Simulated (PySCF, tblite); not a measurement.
**C6H14AlClS, a complex of two parts: infrared bands, NMR shifts, interaction energy, core binding energies and electronic excitations**

What infrared bands, NMR shifts, interaction energy, core binding energies and electronic excitations should one expect for `C/C=C\SC` with `[CH3][Al]([CH3])[Cl]`?

Computed with tblite 0.8.0 and PySCF 2.14.0; each step states its level. No surroundings beyond the atoms listed, unless a continuum is named. Atoms count from 0, parts from 1.

### 1 Starting point

23 atoms, charge 0, multiplicity 1; geometry: rigid parts in contact. Parts: 1 = atoms 0–12, `C/C=C\SC`, charge 0; 2 = atoms 13–22, `[CH3][Al]([CH3])[Cl]`, charge 0.

### 2 Bringing the parts together with GFN1-xTB

Job settings and geometry (Å):

```
{"job": {"kind": "dock", "xc": "GFN1-xTB", "basis": "xTB"}, "charge": 0, "multiplicity": 1, "parts": [{"atoms": "0-12", "charge": 0, "multiplicity": 1}, {"atoms": "13-22", "charge": 0, "multiplicity": 1}]}
C     -2.252406     0.324171     0.318368
C     -1.281809    -0.779909     0.017532
C      0.035494    -0.622242    -0.071876
S      0.838910     0.919103     0.165975
C      2.541244     0.452218    -0.241615
H     -3.065648     0.322977    -0.410503
H     -2.692389     0.186310     1.309268
H     -1.757634     1.295883     0.292510
H     -1.713352    -1.766023    -0.127384
H      0.677240    -1.467942    -0.293366
H      2.907102    -0.324993     0.427404
H      2.619281     0.112010    -1.272905
H      3.143966     1.348438    -0.113408
C      2.982292    -2.589830     2.520549
Al     4.117746    -2.252058     0.934046
C      6.025415    -1.723705     0.873096
Cl     3.145623    -2.450847    -0.938547
H      2.424159    -1.682716     2.785701
H      3.569518    -2.875009     3.399773
H      2.244927    -3.379980     2.342395
H      6.656359    -2.477381     1.359693
H      6.405227    -1.583640    -0.143593
H      6.180539    -0.783213     1.416097
```

With the program's defaults for keys left out, this is: GFN1-xTB search for minima from random contacts, gas phase.

On the command line:

```
$ OMP_NUM_THREADS=1 python cluster_run.py task.json out
```

This one command runs all jobs of the session in turn.

The log of the run:

```text
step      E/eV     max force
  0    -802.66967    0.942
  1    -802.68625    0.866
  2    -802.73924    0.667
  3    -802.77403    0.748
  4    -802.80728    0.668
  5    -802.83150    0.626
  6    -802.85324    0.423
  7    -802.86852    0.309
  8    -802.87748    0.417
  9    -802.88912    0.428
 10    -802.90008    0.383
 11    -802.90880    0.295
 12    -802.91372    0.119
 13    -802.91620    0.096
 14    -802.91779    0.144
 15    -802.91879    0.091
 16    -802.91937    0.050
 17    -802.91987    0.066
 18    -802.92048    0.115
 19    -802.92129    0.127
 20    -802.92216    0.089
 21    -802.92290    0.066
 22    -802.92360    0.085
 23    -802.92441    0.089
 24    -802.92534    0.100
 25    -802.92661    0.122
 26    -802.92839    0.117
 27    -802.93018    0.128
 28    -802.93176    0.122
 29    -802.93351    0.081
 30    -802.93536    0.092
 31    -802.93701    0.091
 32    -802.93815    0.070
 33    -802.93889    0.075
 34    -802.93982    0.084
 35    -802.94149    0.153
 36    -802.94381    0.195
 37    -802.94606    0.144
 38    -802.94765    0.070
 39    -802.94871    0.074
 40    -802.94981    0.127
 41    -802.95152    0.154
 42    -802.95374    0.117
 43    -802.95590    0.105
 44    -802.95752    0.076
 45    -802.95883    0.084
 46    -802.96024    0.084
 47    -802.96201    0.118
 48    -802.96403    0.143
 49    -802.96591    0.098
 50    -802.96727    0.079
 51    -802.96797    0.074
 52    -802.96862    0.059
 53    -802.96941    0.058
 54    -802.97004    0.063
 55    -802.97091    0.074
 56    -802.97188    0.075
 57    -802.97311    0.094
 58    -802.97440    0.087
 59    -802.97547    0.058
 60    -802.97627    0.067
 61    -802.97690    0.054
 62    -802.97741    0.044
 63    -802.97783    0.035
 64    -802.97809    0.028
 65    -802.97825    0.030
 66    -802.97840    0.028
 67    -802.97857    0.022
 68    -802.97873    0.023
 69    -802.97886    0.037
 70    -802.97899    0.034
 71    -802.97914    0.027
 72    -802.97937    0.033
 73    -802.97960    0.046
 74    -802.97985    0.059
 75    -802.98008    0.040
 76    -802.98032    0.033
 77    -802.98057    0.037
 78    -802.98087    0.061
 79    -802.98121    0.059
 80    -802.98158    0.045
 81    -802.98203    0.059
 82    -802.98270    0.087
 83    -802.98346    0.102
 84    -802.98426    0.107
 85    -802.98483    0.052
 86    -802.98537    0.062
 87    -802.98573    0.068
 88    -802.98633    0.062
 89    -802.98671    0.051
 90    -802.98713    0.043
 91    -802.98759    0.058
 92    -802.98820    0.072
 93    -802.98855    0.093
 94    -802.98920    0.060
 95    -802.98957    0.042
 96    -802.99006    0.040
 97    -802.99021    0.035
 98    -802.99044    0.036
 99    -802.99067    0.033
100    -802.99097    0.030
101    -802.99124    0.034
102    -802.99152    0.039
103    -802.99187    0.047
104    -802.99224    0.047
105    -802.99258    0.061
106    -802.99297    0.035
107    -802.99335    0.041
108    -802.99372    0.070
109    -802.99453    0.094
110    -802.99535    0.068
111    -802.99609    0.062
112    -802.99666    0.084
113    -802.99738    0.147
114    -802.99820    0.171
115    -803.00004    0.144
116    -803.00105    0.125
117    -803.00279    0.136
118    -803.00575    0.203
119    -803.00958    0.258
120    -803.01633    0.256
121    -803.02637    0.424
122    -803.04977    0.419
123    -803.07161    0.643
124    -803.11082    0.668
125    -803.12906    1.081
126    -803.20267    0.495
127    -803.23003    0.654
128    -803.27122    0.466
129    -803.30971    0.434
130    -803.34219    0.386
131    -803.36168    0.362
132    -803.38306    0.279
133    -803.40361    0.225
134    -803.41641    0.272
135    -803.42757    0.310
136    -803.44350    0.305
137    -803.46516    0.341
138    -803.48922    0.329
139    -803.51299    0.347
140    -803.53974    0.333
141    -803.56190    0.310
142    -803.57828    0.276
143    -803.59111    0.294
144    -803.60453    0.269
145    -803.61704    0.224
146    -803.62615    0.185
147    -803.63201    0.166
148    -803.63619    0.132
149    -803.63927    0.090
150    -803.64145    0.064
151    -803.64293    0.070
152    -803.64408    0.075
153    -803.64521    0.081
154    -803.64630    0.077
155    -803.64722    0.065
156    -803.64797    0.063
157    -803.64864    0.062
158    -803.64935    0.068
159    -803.65012    0.066
160    -803.65084    0.055
161    -803.65146    0.045
162    -803.65196    0.042
163    -803.65242    0.039
164    -803.65284    0.035
165    -803.65323    0.032
166    -803.65358    0.035
167    -803.65389    0.038
168    -803.65417    0.034
169    -803.65446    0.037
170    -803.65480    0.041
171    -803.65522    0.037
172    -803.65572    0.052
173    -803.65634    0.060
174    -803.65715    0.058
175    -803.65817    0.063
176    -803.65916    0.065
177    -803.65990    0.054
178    -803.66046    0.047
179    -803.66104    0.061
180    -803.66180    0.062
181    -803.66254    0.046
182    -803.66311    0.047
183    -803.66359    0.063
184    -803.66419    0.074
185    -803.66507    0.053
186    -803.66597    0.060
187    -803.66668    0.057
188    -803.66718    0.053
189    -803.66769    0.054
190    -803.66831    0.063
191    -803.66895    0.077
192    -803.66946    0.057
193    -803.66980    0.042
194    -803.67012    0.047
195    -803.67046    0.042
196    -803.67078    0.045
197    -803.67102    0.042
198    -803.67128    0.034
199    -803.67158    0.041
200    -803.67192    0.045
201    -803.67192    0.045
202    -803.67685    0.179
203    -803.67853    0.120
204    -803.68055    0.110
205    -803.68195    0.124
206    -803.68384    0.043
207    -803.68450    0.128
208    -803.68627    0.159
209    -803.68732    0.083
210    -803.68798    0.108
211    -803.68859    0.071
212    -803.68756    0.149
213    -803.68926    0.051
214    -803.68901    0.088
215    -803.68966    0.026
216    -803.68982    0.025
217    -803.69007    0.036
218    -803.69030    0.047
219    -803.68968    0.071
220    -803.69050    0.036
221    -803.69047    0.043
222    -803.69068    0.021
223    -803.69072    0.023
224    -803.69079    0.013

distinct minima (kcal/mol above the one taken): 0.00 0.18
by PBE0-D3(BJ)/def2-SVP single points: 0.00 2.49
binding energy -23.998 kcal/mol
```

Wall time 42 s (1 thread of Intel Xeon 6975P-C, shared host).

Step by step:

```
step  energy from step 0 (eV)  largest force (eV/Å)
   0                   0.0000                0.9427
   9                  -0.2195                0.4278
  18                  -0.2508                0.1155
  27                  -0.2605                0.1276
  36                  -0.2741                0.1948
  45                  -0.2892                0.0847
  54                  -0.3004                0.0624
  63                  -0.3082                0.0349
  72                  -0.3097                0.0329
  81                  -0.3124                0.0593
  90                  -0.3175                0.0430
  99                  -0.3210                0.0335
 108                  -0.3241                0.0701
 117                  -0.3331                0.1352
 126                  -0.5330                0.4954
 135                  -0.7579                0.3099
 144                  -0.9349                0.2693
 153                  -0.9755                0.0814
 162                  -0.9823                0.0416
 171                  -0.9855                0.0369
 180                  -0.9921                0.0615
 189                  -0.9980                0.0546
 198                  -1.0016                0.0341
 207                  -1.0148                0.1279
 216                  -1.0202                0.0254
 224                  -1.0211                0.0132
```

Close pairs (by a distance rule), those that changed most:

```
     bond  before (Å)  after (Å)  change (Å)
  S3–Al14       4.626      2.490      -2.135
Al14–Cl16       2.119      2.164      +0.045
 Al14–C15       1.980      1.992      +0.012
    C2–S3       1.754      1.766      +0.011
 C13–Al14       1.980      1.990      +0.010
    C0–C1       1.501      1.496      -0.004
    C1–C2       1.330      1.326      -0.003
  C13–H18       1.095      1.098      +0.003
```

Contacts between the parts in the structure taken on (a selection, picked against the atoms' radii; other short pairs can be missing):

```
    atoms  distance (Å)  kind (by distance and angle)  angle (°)
S3···Al14          2.49              bonding distance          –
```

Minima and a leading contact of each: 0.00 kcal/mol, S3···Al14 2.49 Å (bond); 0.18 kcal/mol, S3···Al14 2.50 Å (bond).

### 3 Infrared spectrum: GFN1-xTB

Job settings and geometry (Å):

```
{"job": {"kind": "ir", "xc": "GFN1-xTB", "basis": "xTB"}, "charge": 0, "multiplicity": 1, "parts": [{"atoms": "0-12", "charge": 0, "multiplicity": 1}, {"atoms": "13-22", "charge": 0, "multiplicity": 1}]}
C     -0.743287    -0.050774     1.464967
C     -0.662470    -0.580788     0.067993
C      0.438924    -0.642297    -0.668320
S      2.015672    -0.098895    -0.088591
C      2.886810     0.086345    -1.663684
H     -1.583075     0.640066     1.557061
H     -0.907883    -0.869184     2.169722
H      0.175954     0.468137     1.741809
H     -1.595316    -0.942736    -0.356551
H      0.422880    -1.030285    -1.680094
H      2.918174    -0.851599    -2.214304
H      2.398281     0.851963    -2.261272
H      3.900110     0.402462    -1.426826
C      1.877305    -2.465949     2.520620
Al     3.190070    -1.929095     1.124956
C      4.928166    -1.029634     1.497479
Cl     3.353520    -3.411769    -0.442530
H      1.590550    -1.641777     3.182644
H      2.316772    -3.243525     3.158586
H      0.954059    -2.886059     2.107099
H      5.563334    -1.685276     2.107191
H      5.500168    -0.792627     0.593381
H      4.813042    -0.095372     2.058758
```

With the program's defaults for keys left out, this is: GFN1-xTB harmonic vibrations, gas phase.

The log of the run:

```text
mode    cm-1     km/mol
  1      15.4      1.71
  2      46.9      0.53
  3      57.6      0.61
  4      73.7      2.96
  5      86.3      0.04
  6     101.6      0.29
  7     110.4      0.15
  8     118.6      0.27
  9     126.0      0.16
 10     128.7      1.30
 11     137.3      2.78
 12     150.7      6.63
 13     162.7     11.79
 14     179.5      9.36
 15     234.9     47.62
 16     253.0     21.71
 17     377.2      0.99
 18     396.1     91.41
 19     519.9    113.13
 20     536.0      4.06
 21     549.4      6.24
 22     574.3      1.14
 23     606.7    309.41
 24     610.5    282.70
 25     629.2    233.21
 26     692.7     38.15
 27     761.6     20.02
 28     783.7      3.89
 29     882.8      0.77
 30     956.2     24.43
 31     970.4     13.61
 32     973.0     23.68
 33    1026.5      2.87
 34    1071.8      2.35
 35    1193.6      1.08
 36    1241.1      5.53
 37    1251.4     22.18
 38    1301.3     21.19
 39    1320.8      4.36
 40    1381.5     24.73
 41    1434.0     17.37
 42    1440.4     10.23
 43    1447.3      0.72
 44    1448.9     12.20
 45    1449.6      1.37
 46    1450.2      6.00
 47    1452.5      5.78
 48    1459.6     12.23
 49    1691.5     17.44
 50    2938.8     30.64
 51    2941.7     22.83
 52    2970.5     30.20
 53    2973.9     36.85
 54    2981.3     29.09
 55    2987.0     35.89
 56    3015.3      9.10
 57    3038.5     11.49
 58    3050.9      8.53
 59    3067.0      8.54
 60    3079.1      6.09
 61    3088.9      3.25
 62    3097.8     15.50
 63    3100.4      9.85
```

Run time: 2.4 s. Hardware: 1 thread of Intel Xeon 6975P-C, shared host; peak memory 0.28 GiB.

The strongest bands and the atoms that carry them:

```
cm⁻¹  km/mol                                   atoms
 235    47.6             Al14 34 %, S3 33 %, C0 11 %
 396    91.4          Cl16 44 %, Al14 30 %, C15 10 %
 520   113.1           Al14 33 %, C15 25 %, C13 24 %
 607   309.4  H18 21 %, H20 17 %, H22 15 %, H17 12 %
 610   282.7           Al14 45 %, C13 18 %, C15 16 %
 629   233.2  H21 23 %, H19 23 %, H17 11 %, H22 10 %
```

Strongest bands of the parts alone (cm⁻¹, km/mol): part 1: 689 (32), 955 (32), 1685 (30); part 2: 590 (232), 627 (284), 637 (266).

On forming the cluster at 298.15 K and 1 atm (harmonic, kcal/mol): zero-point energy +1.22, all enthalpy terms beyond the electronic energy +1.32, −TΔS +13.04.

[end of part 1 of 4]
